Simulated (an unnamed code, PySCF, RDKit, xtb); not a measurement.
# Which structure has the formula GeSiH3TeF?, part 2 of 2

Given the formula GeSiH3TeF and nothing else, which arrangement of the atoms is the most stable in the gas at 1000 K, and what are its properties?

xtb, the unnamed code and PySCF; isolated molecules. The steps go on from the part before.

## (12) c529a at CCSD(T)/def2-SVP

The input, input.yaml:

```yaml
crystal:
  periodic: [false, false, false]
  atoms:
    - {symbol: F, position_ang: [-1.977170, 2.401614, -2.574540]}
    - {symbol: Ge, position_ang: [-0.891888, 1.506165, -1.516990]}
    - {symbol: Si, position_ang: [1.224624, 1.921104, 1.324213]}
    - {symbol: Te, position_ang: [-0.241403, 3.483883, 0.024986]}
    - {symbol: H, position_ang: [0.774755, 1.852713, 2.744321]}
    - {symbol: H, position_ang: [2.642629, 2.379588, 1.270785]}
    - {symbol: H, position_ang: [1.115229, 0.564214, 0.699943]}
basis:
  gaussian: {orbitals: def2-SVP}
total_charge: 0
magnetization: {spin_polarized: false}
correlation: {method: ccsd_t, frozen_orbitals: {Ge: 9, Si: 5, F: 1, Te: 4, H: 0}}
```

Launch:

```console
dft run input.yaml --threads 2 --pin off --max-ram 4350MiB --events-out events.jsonl --progress --plain --runs-dir runs
```

Log, cut to the lines that bear on the results:

```text
Warning: RAYON_NUM_THREADS=2 ignored (pool sized by the plan → 2); use --threads N
Functional definition: HF
  name "HF"
[...]
1099 factors; integrals over basis functions are off by at most 1.1e-3 eV
[...]
mean field -74344.54010166 eV, -2732.1114561969 hartree, gradient 2.0e-6 eV, S^2 0.000000; 0 other end points of the search recorded, 0 dependent functions left out
19 core orbitals not correlated: weight in the atoms' cores, before any rotation towards them, 1.000 or more for the frozen orbitals, at most 0.000 for the correlated occupied ones
reference -74344.54010166 eV, -2732.1114561969 hartree; 22, 22 occupied and 64, 64 virtual orbitals, 1099 factors
second order -16.72850183 eV of doubles, -0.00000000 eV of singles
cycle   1  -16.86097124 eV  change   -1.3e-1 eV  update   1.3e-1
[...]
cycle  10  -17.52270184 eV  change   -1.1e-5 eV  update   4.8e-5
perturbative correction -0.51644321 eV, -0.0189789380 hartree
Total energy: -74362.57924672 eV, -2732.7743825504 hartree
```

Wall time 15 s (2 threads of Arm Neoverse V1, shared host).

## (13) Putting it together

Energies in kcal/mol from c475a; G adds the thermal terms to the CCSD(T)/def2-SVP + MP2/def2-TZVPP - MP2/def2-SVP energy. The columns left of the relaxed level are at the tight-binding geometries.

```csv
label,SMILES,spin,GFN2-xTB,HF/STO-3G,r2SCAN-D4/def2-SVP,PBE0-D3(BJ)/def2-SVP,HF/def2-SVP,MP2/def2-SVP,CCSD(T)/def2-SVP + MP2/def2-TZVPP - MP2/def2-SVP,G,share at equilibrium,T1
c475a,[F][SiH2][Te][GeH] ‡,singlet,0.0,0.0,0.0,0.0,0.0,0.0,0.0,0.0,92.3 %,0.015
c529a,[F][Ge][Te][SiH3] ‡,singlet,-11.0,-5.7,1.5,1.4,4.8,2.2,5.1,5.1,7.2 %,0.014
c601a,[F][SiH2][Ge][TeH] ‡,singlet,11.0,15.9,11.0,8.8,12.8,11.1,9.3,10.4,0.5 %,0.016
```

‡ marks the bonded skeleton alone, with all bonds drawn single: no Lewis structure was assigned that passes a check against the bond lengths.

Lowest found: c475a, `[F][SiH2][Te][GeH]` ‡, a singlet of point group C1. Bond lengths: F1–Si3 1.625 Å, Ge2–Te4 2.569 Å, Si3–Te4 2.493 Å, Si3–H5 1.490 Å, Ge2–H6 1.599 Å, Si3–H7 1.487 Å. Angles: F1–Si3–Te4 109.7°, Ge2–Te4–Si3 94.0°, F1–Si3–H5 107.5°, F1–Si3–H7 108.0°, Te4–Si3–H5 109.4°, Te4–Si3–H7 110.3°, Te4–Ge2–H6 92.3°, H5–Si3–H7 111.8°.

```xyz
7

F    -3.0554   -1.4346   -0.6187
Ge    0.0935    0.6600   -1.7034
Si   -1.8540   -1.6297    0.4582
Te    0.3360   -1.7057   -0.7306
H    -2.0849   -2.9258    1.1558
H    -1.2668    0.9190   -0.9046
H    -1.8904   -0.4807    1.4008
```

‡ marks the bonded skeleton alone, with all bonds drawn single: no Lewis structure was assigned that passes a check against the bond lengths.

## (14) Density, orbitals and dipole (PBE0/def2-TZVPD)

The input, input.yaml:

```yaml
crystal:
  periodic: [false, false, false]
  atoms:
    - {symbol: F, position_ang: [-3.055441, -1.434593, -0.618656]}
    - {symbol: Ge, position_ang: [0.093455, 0.660012, -1.703411]}
    - {symbol: Si, position_ang: [-1.854031, -1.629651, 0.458171]}
    - {symbol: Te, position_ang: [0.335970, -1.705711, -0.730572]}
    - {symbol: H, position_ang: [-2.084880, -2.925773, 1.155783]}
    - {symbol: H, position_ang: [-1.266775, 0.919042, -0.904554]}
    - {symbol: H, position_ang: [-1.890411, -0.480660, 1.400826]}
basis:
  gaussian:
    orbitals: def2-TZVPD
hamiltonian:
  xc: pbe0
output:
  forces: true
  orbitals: {seedname: orbitals}
```

Launch:

```console
dft run input.yaml --threads 2 --pin off --max-ram 4350MiB --events-out events.jsonl --progress --plain --runs-dir runs
```

Log, cut to the lines that bear on the results:

```text
Warning: RAYON_NUM_THREADS=2 ignored (pool sized by the plan → 2); use --threads N
[... 2 set-up lines as earlier in the session ...]
[...]
1549 factors; their error is unknown
[...]
mean field -74445.98660719 eV, -2735.8395465120 hartree, gradient 3.9e-5 eV, S^2 0.000000; 0 other end points of the search recorded, 0 dependent functions left out
[...]
reference -74445.98664750 eV, -2735.8395479935 hartree; 41, 41 occupied and 182, 182 virtual orbitals, 1549 factors
[...]
Atom 2 at    -1.854031    -1.629651     0.458171 Å, force    -0.383343     0.088576    -0.408128 eV/Å
Atom 3 at     0.335970    -1.705711    -0.730572 Å, force    -0.112424     0.067987     0.015604 eV/Å
Atom 4 at    -2.084880    -2.925773     1.155783 Å, force    -0.026933     0.117453    -0.067319 eV/Å
Atom 5 at    -1.266775     0.919042    -0.904554 Å, force     0.037135    -0.021470    -0.009885 eV/Å
Atom 6 at    -1.890411    -0.480660     1.400826 Å, force    -0.035475    -0.102086    -0.095984 eV/Å
Dipole moment:     0.174458     0.087937     0.135751 e Å
```

Run time: 13 s. Hardware: 2 threads of Arm Neoverse V1, shared host; peak memory 0.77 GiB.

## (15) Frequencies after a tight-binding relaxation (GFN2-xTB)

The input, start.xyz:

```xyz
7
c475a
F     -3.055441    -1.434593    -0.618656
Ge     0.093455     0.660012    -1.703411
Si    -1.854031    -1.629651     0.458171
Te     0.335970    -1.705711    -0.730572
H     -2.084880    -2.925773     1.155783
H     -1.266775     0.919042    -0.904554
H     -1.890411    -0.480660     1.400826
```

Launch:

```console
xtb start.xyz --gfn 2 --ohess tight
```

Log, cut to the lines that bear on the results:

```text
[...]
         ::                     SUMMARY                     ::
         :::::::::::::::::::::::::::::::::::::::::::::::::::::
         :: total energy             -13.111124929620 Eh    ::
         :: gradient norm              0.000115991353 Eh/a0 ::
         :: HOMO-LUMO gap              2.509847264278 eV    ::
         ::.................................................::
         :: SCC energy               -13.155415523149 Eh    ::
         :: -> isotropic ES            0.016284335893 Eh    ::
         :: -> anisotropic ES         -0.000976930734 Eh    ::
         :: -> anisotropic XC         -0.001496697159 Eh    ::
         :: -> dispersion             -0.006581696437 Eh    ::
         :: repulsion energy           0.044290593529 Eh    ::
         :: add. restraining           0.000000000000 Eh    ::
         :: total charge               0.000000000000 e     ::
         :::::::::::::::::::::::::::::::::::::::::::::::::::::
[...]
          | TOTAL ENERGY              -13.111124929584 Eh   |
          | TOTAL ENTHALPY            -13.077258499929 Eh   |
          | TOTAL FREE ENERGY         -13.119925432957 Eh   |
          | GRADIENT NORM               0.000115975982 Eh/α |
[...]
```

## (16) Electronic excitations (TD-CAM-B3LYP/def2-SVPD)

An in-house driver calls PySCF's response routines at TD-CAM-B3LYP/def2-SVPD; it has no typed input.

Log:

```text
coarse grid: 34576 points
cycle   1  E = -2733.7954691723  dE = -2.668e+01  |g| = 2.898e+00  |ddm| = 1.095e+01
cycle   2  E = -2729.8996809302  dE =  3.896e+00  |g| = 3.475e+00  |ddm| = 2.314e+01
cycle   3  E = -2735.3817996321  dE = -5.482e+00  |g| = 9.965e-01  |ddm| = 2.133e+01
cycle   4  E = -2735.8154436931  dE = -4.336e-01  |g| = 5.271e-01  |ddm| = 2.568e+00
cycle   5  E = -2735.9011605534  dE = -8.572e-02  |g| = 1.645e-01  |ddm| = 7.801e-01
cycle   6  E = -2735.9074516560  dE = -6.291e-03  |g| = 5.045e-02  |ddm| = 1.998e-01
cycle   7  E = -2735.9080628723  dE = -6.112e-04  |g| = 2.384e-02  |ddm| = 7.810e-02
cycle   8  E = -2735.9082258293  dE = -1.630e-04  |g| = 6.297e-03  |ddm| = 3.540e-02
cycle   9  E = -2735.9082445812  dE = -1.875e-05  |g| = 2.868e-03  |ddm| = 1.450e-02
cycle  10  E = -2735.9082521175  dE = -7.536e-06  |g| = 5.076e-04  |ddm| = 1.049e-02
final grid: 66728 points
cycle  11  E = -2735.9081260978  dE = -3.934e-07  |g| = 3.280e-04  |ddm| = 2.654e-03
cycle  12  E = -2735.9081261765  dE = -7.869e-08  |g| = 3.060e-04  |ddm| = 9.851e-04
cycle  13  E = -2735.9081261988  dE = -2.225e-08  |g| = 6.789e-05  |ddm| = 4.116e-04
cycle  14  E = -2735.9081262103  dE = -1.150e-08  |g| = 3.479e-05  |ddm| = 4.833e-04
cycle  15  E = -2735.9081262110  dE = -7.444e-10  |g| = 8.300e-06  |ddm| = 1.077e-04
converged SCF energy = -2735.9081262110

Static polarisability (au): isotropic 107.933, principal 78.606 104.704 140.488

Singlet excitations
state   eV       nm        f      main configurations
  1   2.8080    441.5   0.00771   H->L 0.95
  2   3.5907    345.3   0.04201   H-1->L 0.85
  3   3.8270    324.0   0.00448   H-2->L 0.89
  4   4.9618    249.9   0.00095   H-1->L+1 0.81, H-1->L+2 0.08
  5   5.2575    235.8   0.00125   H-3->L 0.89
  6   5.3480    231.8   0.01315   H-1->L+2 0.79, H-1->L+1 0.09
  7   5.4481    227.6   0.09577   H->L+1 0.66, H->L+2 0.17
  8   5.5939    221.6   0.15116   H->L+2 0.59, H-2->L+1 0.16, H->L+1 0.11

Triplet excitations (Tamm-Dancoff, eV): 1.9056 2.6556 3.4356
```

The roots found:

```
excited state  energy (eV)  strength
            1        2.808    0.0077
            2        3.591    0.0420
            3        3.827    0.0045
            4        4.962    0.0009
            5        5.258    0.0013
            6        5.348    0.0132
            7        5.448    0.0958
            8        5.594    0.1512
```

## (17) The cation at the same geometry (PBE0/def2-TZVPD)

The input, input.yaml:

```yaml
crystal:
  periodic: [false, false, false]
  atoms:
    - symbol: F
      position_ang: [-3.055441, -1.434593, -0.618656]
    - symbol: Ge
      position_ang: [0.093455, 0.660012, -1.703411]
    - symbol: Si
      position_ang: [-1.854031, -1.629651, 0.458171]
    - symbol: Te
      position_ang: [0.335970, -1.705711, -0.730572]
    - symbol: H
      position_ang: [-2.084880, -2.925773, 1.155783]
    - symbol: H
      position_ang: [-1.266775, 0.919042, -0.904554]
    - symbol: H
      position_ang: [-1.890411, -0.480660, 1.400826]
basis:
  gaussian: {orbitals: def2-TZVPD}
total_charge: 1
magnetization: {spin_polarized: true, initial_magnetization: 1}
hamiltonian: {xc: pbe0}
```

Launch:

```console
dft run input.yaml --threads 2 --pin off --max-ram 4350MiB --events-out events.jsonl --progress --plain --runs-dir runs
```

Log, cut to the lines that bear on the results:

```text
Warning: RAYON_NUM_THREADS=2 ignored (pool sized by the plan → 2); use --threads N
[... 2 set-up lines as earlier in the session ...]
[...]
1549 factors; their error is unknown
[...]
mean field -74437.10018781 eV, -2735.5129766233 hartree, gradient 3.7e-6 eV, S^2 0.759877; 7 other end points of the search recorded, 0 dependent functions left out
reference -74437.10022464 eV, -2735.5129779770 hartree; 41, 40 occupied and 182, 183 virtual orbitals, 1549 factors
Total energy: -74437.10022464 eV, -2735.5129779770 hartree
```

Wall time 80 s (2 threads of Arm Neoverse V1, shared host); peak memory 1.5 GiB.

Difference from the parent: 8.89 eV.

## (18) The anion at the same geometry (PBE0/def2-TZVPD)

input.yaml: that of step 17 with these lines changed.

```diff
@@ -18,5 +18,11 @@
 basis:
-  gaussian: {orbitals: def2-TZVPD}
-total_charge: 1
-magnetization: {spin_polarized: true, initial_magnetization: 1}
-hamiltonian: {xc: pbe0}
+  gaussian:
+    orbitals: def2-TZVPD
+total_charge: -1
+magnetization:
+  spin_polarized: true
+  initial_magnetization: 1
+hamiltonian:
+  xc: {name: PBE0}
+scf:
+  lower_state_search: "off"
```

Launch:

```console
dft run input.yaml --threads 2 --pin off --max-ram 4350MiB --events-out events.jsonl --progress --plain --runs-dir runs
```

Log, cut to the lines that bear on the results:

```text
Warning: RAYON_NUM_THREADS=2 ignored (pool sized by the plan → 2); use --threads N
[... 2 set-up lines as earlier in the session ...]
[...]
1549 factors; their error is unknown
[...]
mean field -74447.35690745 eV, -2735.8899041179 hartree, gradient 5.2e-6 eV, S^2 0.755633; 0 other end points of the search recorded, 0 dependent functions left out
reference -74447.35696134 eV, -2735.8899060982 hartree; 42, 41 occupied and 181, 182 virtual orbitals, 1549 factors
Total energy: -74447.35696134 eV, -2735.8899060982 hartree
Checks for a lower state left out: stability, starts, cluster_reference, orbital_swaps, neighbouring_geometries, increment
```

It took 12 s on 2 threads of Arm Neoverse V1, shared host; peak memory 0.87 GiB.

Parent less the species with the added electron: 1.37 eV.

## (19) The triplet at the same geometry (PBE0/def2-TZVPD)

The input, input.yaml:

```yaml
basis:
  gaussian:
    orbitals: def2-TZVPD
crystal:
  periodic: [false, false, false]
  atoms:
    - {symbol: F, position_ang: [-3.055441, -1.434593, -0.618656]}
    - {symbol: Ge, position_ang: [0.093455, 0.660012, -1.703411]}
    - {symbol: Si, position_ang: [-1.854031, -1.629651, 0.458171]}
    - {symbol: Te, position_ang: [0.335970, -1.705711, -0.730572]}
    - {symbol: H, position_ang: [-2.084880, -2.925773, 1.155783]}
    - {symbol: H, position_ang: [-1.266775, 0.919042, -0.904554]}
    - {symbol: H, position_ang: [-1.890411, -0.480660, 1.400826]}
magnetization:
  spin_polarized: true
  initial_magnetization: 2
hamiltonian:
  xc: pbe0
```

Launch:

```console
dft run input.yaml --threads 2 --pin off --max-ram 4350MiB --events-out events.jsonl --progress --plain --runs-dir runs
```

Log, cut to the lines that bear on the results:

```text
Warning: RAYON_NUM_THREADS=2 ignored (pool sized by the plan → 2); use --threads N
[... 2 set-up lines as earlier in the session ...]
[...]
1549 factors; their error is unknown
[...]
mean field -74444.07592241 eV, -2735.7693301415 hartree, gradient 1.3e-5 eV, S^2 2.004555; 2 other end points of the search recorded, 0 dependent functions left out
reference -74444.07596453 eV, -2735.7693316893 hartree; 42, 40 occupied and 181, 183 virtual orbitals, 1549 factors
Total energy: -74444.07596453 eV, -2735.7693316893 hartree
```

Wall time 29 s (2 threads of Arm Neoverse V1, shared host); peak memory 1 GiB.

It lies 1.91 eV above the singlet.

## (20) Outcome

The summary covers parts 1 to 2.

| quantity | value |
| --- | --- |
| lowest structure found | [F][SiH2][Te][GeH] ‡, singlet, C1 |
| next finalist | [F][Ge][Te][SiH3] ‡, singlet, 5.1 kcal/mol higher in G |
| share at equilibrium, among the finalists | 92.3 % |
| funnel | 95 starts, 67 minima at GFN2-xTB, 12 screening runs, 2 rescued, 6 relaxed, 3 ranked |
| harmonic wavenumbers, lowest and highest (PBE0-D3(BJ)/def2-SVP) | 43 and 2272 cm⁻¹ |
| rotational constants, same geometry | 0.0639, 0.0387, 0.0255 cm⁻¹ |
| dipole moment (PBE0/def2-TZVPD) | 1.14 D |
| HOMO energy (PBE0/def2-TZVPD) | -7.05 eV |
| LUMO energy (PBE0/def2-TZVPD) | -2.97 eV |
| HOMO–LUMO gap (PBE0/def2-TZVPD) | 4.08 eV |
| lowest excitation (TD-CAM-B3LYP/def2-SVPD) | 2.81 eV (f = 0.008) |
| strongest of the states computed, same level | 5.59 eV (f = 0.151) |
| lowest triplet excitation, same level, Tamm-Dancoff | 1.91 eV |
| vertical ionisation energy | 8.89 eV |
| vertical electron affinity | 1.37 eV |
| vertical triplet less singlet | +1.91 eV |

What this shows: `[F][SiH2][Te][GeH]` ‡ comes out lowest. Among the finalists first place is clear (5.1 kcal/mol); structures outside the list aren't covered. r2SCAN-D4/def2-SVP, PBE0-D3(BJ)/def2-SVP, HF/def2-SVP and MP2/def2-SVP already put its bonding pattern lowest among the structures in one piece; GFN2-xTB and HF/STO-3G favour the singlet [F][Ge][Te][SiH3] ‡. Spin-orbit coupling, which matters for elements this heavy, is left out. One minimum inside the window was never screened. A loose complex, c308a, lay +1.6 kcal/mol from the best structure in one piece at the screening level; it was neither relaxed nor ranked, and may be the true minimum. The search is not exhaustive (a finite list of starts, one conformer a finalist), so a lower isomer can't be ruled out. Patterns outside the rules of the enumeration were met only by chance. The lowest isomer need not be the one that is made and kept in a bottle, which depends on barriers.

‡ marks the bonded skeleton alone, with all bonds drawn single: no Lewis structure was assigned that passes a check against the bond lengths.
